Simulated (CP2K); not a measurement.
# GFN2-xTB run of CH2F2OSi (SMILES FC1O[SiH]1F)

Aim: the energy difference between two shapes of CH2F2OSi at GFN2-xTB, from 2 runs. 

The results are computed with CP2K 2026.2.

5 further runs of the same task are left out: 1 that didn't finish, 4 set aside as unsound or not needed.

### Step 1. The structure to begin with

The species is CH2F2OSi (7 atoms), meant as a singlet with charge 0. SMILES: `FC1O[SiH]1F`. The shape is that of a GFN2-xTB optimisation.

Bond lengths: F1–C2 1.353 Å, C2–O3 1.456 Å, C2–Si4 1.845 Å, O3–Si4 1.639 Å, Si4–F5 1.599 Å, C2–H6 1.085 Å, Si4–H7 1.427 Å. Some angles: F1–C2–O3 111.8°, F1–C2–Si4 121.3°, O3–C2–Si4 58.1°, C2–O3–Si4 72.9°, C2–Si4–O3 49.0°, C2–Si4–F5 117.2°, O3–Si4–F5 113.8°, F1–C2–H6 109.7°, O3–C2–H6 112.6°, Si4–C2–H6 128.1°.

### Step 2. The energy at GFN2-xTB

Contents of gas.inp:

```
&GLOBAL
  PROJECT gas
  RUN_TYPE ENERGY
  PRINT_LEVEL MEDIUM
&END

&FORCE_EVAL
  METHOD QS
  &DFT
    &QS
      METHOD XTB
      EPS_DEFAULT 1.0E-10
      &XTB
        GFN_TYPE TBLITE
        &TBLITE
          METHOD GFN2
        &END
        CHECK_ATOMIC_CHARGES F
      &END
    &END
    ! cluster boundary conditions
    &POISSON
      PERIODIC NONE
      POISSON_SOLVER ANALYTIC
    &END
    ! self-consistent field
    &SCF
      SCF_GUESS ATOMIC
      EPS_SCF 1.0E-06
      MAX_SCF 150
      ADDED_MOS 8
      &DIAGONALIZATION
        ALGORITHM STANDARD
      &END
      &MIXING
        METHOD DIRECT_P_MIXING
        ALPHA 0.4
      &END
      &SMEAR ON
        METHOD FERMI_DIRAC
        ELECTRONIC_TEMPERATURE [K] 300
      &END
    &END
    &PRINT
      &MOMENTS
        PERIODIC F
        REFERENCE COM
        MAX_MOMENT 1
      &END
      &MO ON
        ENERGIES T
        OCCUPATION_NUMBERS T
        NDIGITS 6
        &EACH
          QS_SCF 0
        &END
        ADD_LAST NUMERIC
      &END
      &HIRSHFELD OFF
      &END
    &END
  &END
  &SUBSYS
    ! box in angstrom
    &CELL
      ABC 11.9 13.3 13.8
      PERIODIC NONE
    &END
    &COORD
      UNIT bohr
      F      1.6099711    -2.6767593     2.1482029
      C      0.4085966    -0.4763811     1.6468963
      O     -1.9892202    -0.8920452     0.3613156
      Si    -0.1328666     0.5845301    -1.6294919
      F     -0.8523421     3.4896627    -2.0392979
      H      0.1989504     0.6042966     3.3765248
      H      0.7568920    -0.6333228    -3.8641309
    &END
    &TOPOLOGY
      &CENTER_COORDINATES
      &END
    &END
  &END
&END
```

Command:

```bash
OMP_NUM_THREADS=1 cp2k.psmp -i gas.inp > gas.out 2>&1
```

The program printed:

```text
CP2K| version string:                                       CP2K version 2026.2
 CP2K| Input file name                                                   gas.inp

 GLOBAL| Basis set file name                                           BASIS_SET
 GLOBAL| Potential file name                                           POTENTIAL
 GLOBAL| Coordinate file name                                      __STD_INPUT__
 GLOBAL| Method name                                                        CP2K
 GLOBAL| Project name                                                        gas
 GLOBAL| Run type                                                         ENERGY
 GLOBAL| FFT library                                                       FFTW3
 GLOBAL| Diagonalization library                                       ScaLAPACK
 GLOBAL| Global print level                                               MEDIUM
 GLOBAL| Total number of message passing processes                             1
 GLOBAL| Number of threads for this process                                    1
 GLOBAL| CPU model name           Intel(R) Xeon(R) Platinum 8259CL CPU @ 2.50GHz

 CELL| Volume [angstrom^3]:                                          2184.126000
 CELL| Vector a [angstrom]:      11.900     0.000     0.000   |a| =    11.900000
 CELL| Vector b [angstrom]:       0.000    13.300     0.000   |b| =    13.300000
 CELL| Vector c [angstrom]:       0.000     0.000    13.800   |c| =    13.800000
 CELL| Angle (b,c), alpha [degree]:                                    90.000000
 CELL| Angle (a,c), beta  [degree]:                                    90.000000
 CELL| Angle (a,b), gamma [degree]:                                    90.000000
 CELL| Numerically orthorhombic:                                             YES
 CELL| Periodicity                                                          NONE

 GENERATE|  Preliminary Number of Bonds generated:                             0
 GENERATE|  Achieved consistency in connectivity generation.

                  #####   #####        #     #   #     #       #
                 #     # #     #      #    ##### #     #   # #####  ####
                 #     # #           #       #   ###   #       #   #    #
                 #     #  #####     #        #   #  #  #   #   #   ######
                 #   # #       #   #         #   #   # #   #   #   #
                 #    #  #     #  #          #   #  #  # # #   #    #   #
                  #### #  #####  #           #   ###   ##  #   #     ###

                                   GFN2-xTB
                                 Version 0.0

 xTB| Parameter file                                             xTB1_parameters
 xTB| Basis expansion STO-NG                                                   6
 xTB| Basis expansion STO-NG for Hydrogen                                      4
 xTB| Repulsive pair potential accuracy                               0.1000E-09
 xTB| Repulsive enhancement factor                                      0.000000
 xTB| Halogen interaction potential                                            T
 xTB| Halogen interaction potential cutoff radius                         20.000
 xTB| Nonbonded interactions                                                   F
 xTB| vdW potential type:                                              DFTD3(BJ)
 xTB| D3 Dispersion: Parameter                                         dftd3.dat
 xTB| Huckel constants ks kp kd                        1.850     2.250     2.000
 xTB| Huckel constants ksp k2sh                                  2.080     2.850
 xTB| Mataga-Nishimoto exponent                                            2.000
 xTB| Repulsion potential exponent                                         1.500
 xTB| Coordination number scaling kcn(s) kcn(p) kc     0.006    -0.003    -0.005
 xTB| Electronegativity scaling                                           -0.007
 xTB| Halogen potential scaling kxr kx2                          1.300     0.440
 xTB| SCC mixer:                                                       AUTO
 xTB| tblite accuracy:                                                 1.000E+00
 xTB| tblite SCC mixer damping:                                            0.400
 xTB| tblite SCC mixer iterations:                                           250
 xTB| tblite SCC mixer memory:                                               250
 xTB| tblite SCC mixer solver:                                         GVD
 xTB| tblite SCC mixer omega0:                                         1.000E-02
 xTB| tblite SCC mixer min weight:                                     1.000E+00
 xTB| tblite SCC mixer max weight:                                     1.000E+05
 xTB| tblite SCC mixer weight factor:                                  1.000E-02

 ATOMIC KIND INFORMATION

  1. Atomic kind: F                                     Number of atoms:       2

     Orbital Basis Set                                                 F _STO-4G

       Number of orbital shell sets:                                           2
       Number of orbital shells:                                               2
       Number of primitive Cartesian functions:                                8
       Number of Cartesian basis functions:                                    4
       Number of spherical basis functions:                                    4
       Norm type:                                                              3

     AE Potential information for                                       Fluorine
       Gaussian exponent of the core charge distribution:               3.858025
       Electronic configuration (s p d ...):                       2   5   0   0

[... 119 lines left out ...]
 POISSON| Solver                                                        ANALYTIC
 POISSON| Periodicity                                                       NONE

 Extrapolation method: initial_guess

 Number of electrons:                                                         30
 Number of occupied orbitals:                                                 15
 Number of molecular orbitals:                                                27

 Number of orbital functions:                                                 27
 Number of independent orbital functions:                                     27

 SCF WAVEFUNCTION OPTIMIZATION

  Step     Update method      Time    Convergence         Total energy    Change
  ------------------------------------------------------------------------------
     1 TBLite/Diag 0.40E+00    0.0     1.47849345       -12.8816605691 -1.29E+01
     2 TBLite/Diag 0.40E+00    0.0     1.65730240       -16.6368436847 -3.76E+00
     3 TBLite/Diag 0.40E+00    0.0     0.53381735       -18.1530216419 -1.52E+00
     4 TBLite/Diag 0.40E+00    0.0     0.12901323       -18.3814899610 -2.28E-01
     5 TBLite/Diag 0.40E+00    0.0     0.05975366       -18.4279574226 -4.65E-02
     6 TBLite/Diag 0.40E+00    0.0     0.09638349       -18.4631797894 -3.52E-02
     7 TBLite/Diag 0.40E+00    0.0     0.03251872       -18.4600271443  3.15E-03
     8 TBLite/Diag 0.40E+00    0.0     0.02246878       -18.4639069912 -3.88E-03
     9 TBLite/Diag 0.40E+00    0.0     0.01518061       -18.4650293844 -1.12E-03
    10 TBLite/Diag 0.40E+00    0.0     0.01079603       -18.4652570201 -2.28E-04
    11 TBLite/Diag 0.40E+00    0.0     0.00408855       -18.4651912986  6.57E-05
    12 TBLite/Diag 0.40E+00    0.0     0.00456616       -18.4652579637 -6.67E-05
    13 TBLite/Diag 0.40E+00    0.0     0.00069090       -18.4652585802 -6.16E-07
    14 TBLite/Diag 0.40E+00    0.0     0.00011118       -18.4652586487 -6.85E-08
    15 TBLite/Diag 0.40E+00    0.0     0.00007881       -18.4652586615 -1.28E-08
    16 TBLite/Diag 0.40E+00    0.0     0.00000236       -18.4652586614  9.48E-11
    17 TBLite/Diag 0.40E+00    0.0     0.00000924       -18.4652586617 -2.20E-10
    18 TBLite/Diag 0.40E+00    0.0     0.00000097       -18.4652586617 -3.27E-13

  *** SCF run converged in    18 steps ***

  Core Hamiltonian energy:                                    -18.60006561542164
  Repulsive potential energy:                                   0.08654211854020
  Electrostatic energy:                                         0.05154103246173
  Self-consistent dispersion energy:                           -0.00327675755492
  Non-self consistent dispersion energy:                        0.00000056031230
  Correction for halogen bonding:                               0.00000000000000
  Electronic entropic energy:                                  -0.00000000000000
  Fermi energy:                                                -0.27554284154304

  Total energy:                                               -18.46525866166234
  Total energy (extrapolated to T->0):                        -18.46525866166234

 MULLIKEN POPULATION ANALYSIS

  # Atom   Element   Kind        Atomic population                    Net charge
       1     F          1                 7.232851                     -0.232851
       5     F          1                 7.227352                     -0.227352
       2     C          2                 3.848778                      0.151222
       3     O          3                 6.364429                     -0.364429
       4     Si         4                 3.400241                      0.599759
       6     H          5                 0.938170                      0.061830
       7     H          5                 0.988179                      0.011821
 # Total charge                          30.000000                      0.000000

 TB_DIPOLE| Dipole type                                             non-periodic
 TB_DIPOLE| Ref. Point [Bohr]      11.27436984      12.28339619      13.08910759
 TB_DIPOLE| Moment [a.u.]           0.54717572       0.46340833      -0.73341048
 TB_DIPOLE| Moment [Debye]          1.39078182       1.17786637      -1.86414332
 TB_DIPOLE| Derivative [a.u.]       0.00000000       0.00000000       0.00000000

 MO| EIGENVALUES AND OCCUPATION NUMBERS
 MO|
 MO|  Index      Eigenvalue [a.u.]        Eigenvalue [eV]             Occupation
 MO|      1              -0.898729             -24.455648               2.000000
 MO|      2              -0.828253             -22.537908               2.000000
 MO|      3              -0.766416             -20.855239               2.000000
[... 23 lines of this table left out ...]
 MO|     27               0.950182              25.855765               0.000000
 MO| Sum:                                                              30.000000
 MO| E(Fermi):           -0.275543 a.u.         -7.497902 eV
 MO| Band gap:            0.168678 a.u.          4.589964 eV

 ENERGY| Total FORCE_EVAL ( QS ) energy [hartree]            -18.465258661662336

 MEMORY| Estimated peak process memory [MiB]                                 188

 -------------------------------------------------------------------------------
 ----                             MULTIGRID INFO                            ----
 -------------------------------------------------------------------------------
 total grid count     :          1482              cutoff [a.u.]            1.00

 -------------------------------------------------------------------------------
 -                                                                             -
 -                                T I M I N G                                  -
 -                                                                             -
 -------------------------------------------------------------------------------
 SUBROUTINE                       CALLS  ASD         SELF TIME        TOTAL TIME
                                MAXIMUM       AVERAGE  MAXIMUM  AVERAGE  MAXIMUM
 CP2K                                 1  1.0    0.007    0.007    0.106    0.106
 qs_energies                          1  2.0    0.000    0.000    0.088    0.088
 scf_env_do_scf                       1  3.0    0.000    0.000    0.080    0.080
 scf_env_do_scf_inner_loop           18  4.0    0.007    0.007    0.080    0.080
 qs_scf_new_mos                      18  5.0    0.000    0.000    0.059    0.059
 calculate_dm_sparse                 19  6.0    0.000    0.000    0.029    0.029
 cp_dbcsr_plus_fm_fm_t               19  7.0    0.000    0.000    0.029    0.029
 dbcsr_multiply_generic              19  8.0    0.001    0.001    0.021    0.021
 copy_dbcsr_to_fm                    37  6.4    0.001    0.001    0.015    0.015
 dbcsr_complete_redistribute         75  8.2    0.005    0.005    0.014    0.014
 eigensolver                         19  6.0    0.001    0.001    0.012    0.012
 make_m2s                            38  9.0    0.001    0.001    0.012    0.012
 qs_diis_b_step                      17  6.0    0.000    0.000    0.010    0.010
 qs_ks_update_qs_env                 18  5.0    0.000    0.000    0.010    0.010
 rebuild_ks_matrix                   18  6.0    0.000    0.000    0.010    0.010
 -------------------------------------------------------------------------------

 -------------------------------------------------------------------------------
```

It took 1.3 s on 1 thread of Intel Xeon Platinum 8259CL at 2.50GHz (Skylake/Cascade Lake), shared host; peak memory 0.19 GiB.

(Part 1 of 2 ends here.)
